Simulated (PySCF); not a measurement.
# BSiH4O2F (SMILES O[SiH2]B(O)F): levels of theory compared

Aim: a comparison of 5 runs (HF/def2-SVP, PBE0/def2-SVP, SVWN5/cc-pVDZ, TPSS/6-31G**, MP2/6-311+G**) of BSiH4O2F. 

Program for the calculation: PySCF 2.14.0.

### Step 1. The structure to begin with

The species is BSiH4O2F (9 atoms), meant as a singlet with charge 0. SMILES: `O[SiH2]B(O)F`. The coordinates come from a PBE0-D4/def2-TZVP relaxation. This is one conformer, not always the lowest.

Bond lengths: O1–Si2 1.653 Å, Si2–B3 2.035 Å, B3–O4 1.347 Å, B3–F5 1.342 Å, O1–H6 0.958 Å, Si2–H7 1.484 Å, Si2–H8 1.493 Å, O4–H9 0.965 Å. Some angles: O1–Si2–B3 110.9°, Si2–B3–O4 121.6°, Si2–B3–F5 119.7°, O4–B3–F5 118.7°, O1–Si2–H7 106.4°, O1–Si2–H8 111.4°, B3–Si2–H7 111.6°, B3–Si2–H8 108.7°, Si2–O1–H6 117.1°, B3–O4–H9 113.7°.

### Step 2. Energy and forces at HF/def2-SVP (run 1)

File run.py:

```python
import pyscf.grad
from pyscf import gto

molecule = gto.M(
    atom=[
    ('O', (1.152500, 0.650100, 1.703000)),
    ('Si', (0.837600, -0.439800, 0.500200)),
    ('B', (-0.701500, 0.194000, -0.670900)),
    ('O', (-0.968000, -0.381600, -1.859000)),
    ('F', (-1.488500, 1.196900, -0.250400)),
    ('H', (0.401000, 1.098100, 2.092900)),
    ('H', (2.093300, -0.579800, -0.278100)),
    ('H', (0.493300, -1.781600, 1.056300)),
    ('H', (-1.731300, -0.002600, -2.311100)),
],
    max_memory=1860,
    basis='def2-svp',
    verbose=3,
)

myscf = molecule.RHF()
myscf.conv_tol = 1e-10
myscf.kernel()
if not myscf.converged:
    myscf = myscf.newton().run(myscf.mo_coeff, myscf.mo_occ)

e_tot = myscf.e_tot
print('E = %.10f Eh' % e_tot)
grad = myscf.Gradients().kernel()
myscf.analyze()
```

Started as:

```console
$ OMP_NUM_THREADS=1 python run.py
```

The log of the run:

```text
converged SCF energy = -564.950040307902
[... 23 lines left out ...]
MO #14  energy= -0.76327769584936  occ= 2
[... 15 lines left out ...]
MO #30  energy= 0.269609335221375  occ= 0
[... 15 lines left out ...]
MO #46  energy= 0.875990478660424  occ= 0
[... 15 lines left out ...]
MO #62  energy= 1.59840350437424   occ= 0
[... 15 lines left out ...]
MO #78  energy= 2.55346716692117   occ= 0
[... 15 lines left out ...]
MO #94  energy= 4.20779329250604   occ= 0
[... 10 lines left out ...]
Dipole moment(X, Y, Z, Debye): -2.37351,  0.38842, -1.00682
```

Run time: 12 s. Hardware: 1 thread of Intel Xeon at 2.70GHz, shared host; peak memory 0.19 GiB.

### Step 3. Energy and gradient at PBE0/def2-SVP (run 2)

File calc.py:

```python
from pyscf import gto, dft

system = gto.M(
    atom='''
O    1.152500   0.650100   1.703000
Si   0.837600  -0.439800   0.500200
B   -0.701500   0.194000  -0.670900
O   -0.968000  -0.381600  -1.859000
F   -1.488500   1.196900  -0.250400
H    0.401000   1.098100   2.092900
H    2.093300  -0.579800  -0.278100
H    0.493300  -1.781600   1.056300
H   -1.731300  -0.002600  -2.311100
''',
    max_memory=1860,
    basis='def2-svp',
    verbose=4,
)

mf = dft.RKS(system)
mf.xc = 'pbe0'
mf.grids.level = 5
mf.conv_tol = 1e-10
mf.kernel()
if not mf.converged:
    mf = mf.newton().run(mf.mo_coeff, mf.mo_occ)

energy = mf.e_tot
print('E(%s) = %.9f' % ('PBE0', energy))
grad = mf.nuc_grad_method().kernel()
mf.analyze()
```

Started as:

```console
$ OMP_NUM_THREADS=1 python calc.py
```

The log of the run:

```text
PySCF version 2.14.0

[... 104 lines left out ...]
MO #4   energy= -19.2038446204781  occ= 2
[... 17 lines left out ...]
MO #22  energy= -0.377375307269274 occ= 2
[... 17 lines left out ...]
MO #40  energy= 0.470997210327524  occ= 0
[... 17 lines left out ...]
MO #58  energy= 1.17563259444634   occ= 0
[... 17 lines left out ...]
MO #76  energy= 2.07768902918482   occ= 0
[... 17 lines left out ...]
MO #94  energy= 3.80271499495847   occ= 0
[... 106 lines left out ...]
Dipole moment(X, Y, Z, Debye): -2.32360,  0.51396, -0.97810
```

Run time: 55 s. Hardware: 1 thread of Intel Xeon at 2.70GHz, shared host; peak memory 0.92 GiB.

Runs 3 to 4 aren't shown in full; the table further down has their settings and results.

### Step 4. Energy and forces at MP2/6-311+G(d,p) (run 5)

File calc.py:

```python
import pyscf.grad
from pyscf import gto, scf, mp

system = gto.M(
    atom=[
    ('O', (1.152500, 0.650100, 1.703000)),
    ('Si', (0.837600, -0.439800, 0.500200)),
    ('B', (-0.701500, 0.194000, -0.670900)),
    ('O', (-0.968000, -0.381600, -1.859000)),
    ('F', (-1.488500, 1.196900, -0.250400)),
    ('H', (0.401000, 1.098100, 2.092900)),
    ('H', (2.093300, -0.579800, -0.278100)),
    ('H', (0.493300, -1.781600, 1.056300)),
    ('H', (-1.731300, -0.002600, -2.311100)),
],
    verbose=4,
    basis='6-311+g**',
    max_memory=1860,
    charge=0,
)

myscf = scf.RHF(system)
myscf.conv_tol = 1e-10
myscf.kernel()
if not myscf.converged:
    myscf = myscf.newton().run(myscf.mo_coeff, myscf.mo_occ)

pt = mp.MP2(myscf, frozen=9).run()
e_tot = pt.e_tot
print('E(%s) = %.9f' % ('MP2', e_tot))
grad = pt.Gradients().kernel()
myscf.analyze()
```

Started as:

```console
$ OMP_NUM_THREADS=1 python calc.py
```

The log of the run:

```text
PySCF version 2.14.0

[... 103 lines left out ...]
MO #12  energy= -1.34401077830943  occ= 2
[... 25 lines left out ...]
MO #38  energy= 0.258376470774843  occ= 0
[... 25 lines left out ...]
MO #64  energy= 0.786789402796832  occ= 0
[... 25 lines left out ...]
MO #90  energy= 1.71693747590341   occ= 0
[... 25 lines left out ...]
MO #116 energy= 3.7278215027282    occ= 0
[... 25 lines left out ...]
MO #142 energy= 144.041617370673   occ= 0
[... 154 lines left out ...]
Dipole moment(X, Y, Z, Debye): -2.31232,  0.20624, -0.99079
```

Run time: 1.8 min. Hardware: 1 thread of Intel Xeon at 2.70GHz, shared host; peak memory 2 GiB.

### Step 5. The series

```
run                               level  integration grid  frozen core orbitals  energy (Eh)  dipole moment (D) of the reference  HOMO energy (eV)  LUMO energy (eV)  wall time
  1                         HF/def2-SVP                 –                     –  -564.950040                                2.61            -11.55              3.28       12 s
  2                       PBE0/def2-SVP                 5                     –  -566.461805                                2.57             -7.99             -0.28       55 s
  3                       SVWN5/cc-pVDZ                 5                     –  -564.016033                                2.49             -6.50             -1.31       37 s
  4  TPSS/6-31G** (spherical functions)                 5                     –  -567.200677                                2.66             -6.58             -0.77       82 s
  5                       MP2/6-311+G**                 –                     9  -566.146599                                2.52            -11.72              1.32    1.8 min
```

### Step 6. Summary of results

| quantity | value |
| --- | --- |
| run 5: total energy | -566.14660 Eh |
| run 5: dipole moment (Hartree–Fock density) | 2.52 D |
| run 5: HOMO energy (Hartree–Fock orbitals) | -11.72 eV |
| run 5: LUMO energy (Hartree–Fock orbitals) | 1.32 eV |
| run 5: HOMO–LUMO gap (Hartree–Fock orbitals) | 13.04 eV |
| run 5: correlation energy (9 core orbitals frozen) | -796.6 mEh |
| run 5: largest force on an atom | 0.815 eV/Å |

**Reading.** Over runs 1, 2, 3, 4 the dipole moment (its size) runs from 2.49 D (SVWN5/cc-pVDZ) to 2.66 D (TPSS/6-31G**). The two ends differ in method and basis. Over runs 1, 2, 3, 4 the HOMO–LUMO gap runs from 5.19 eV (SVWN5/cc-pVDZ) to 14.83 eV (HF/def2-SVP). Totals of different functionals can't be ranked against each other. All runs together took 4.9 min, the longest 1.8 min.
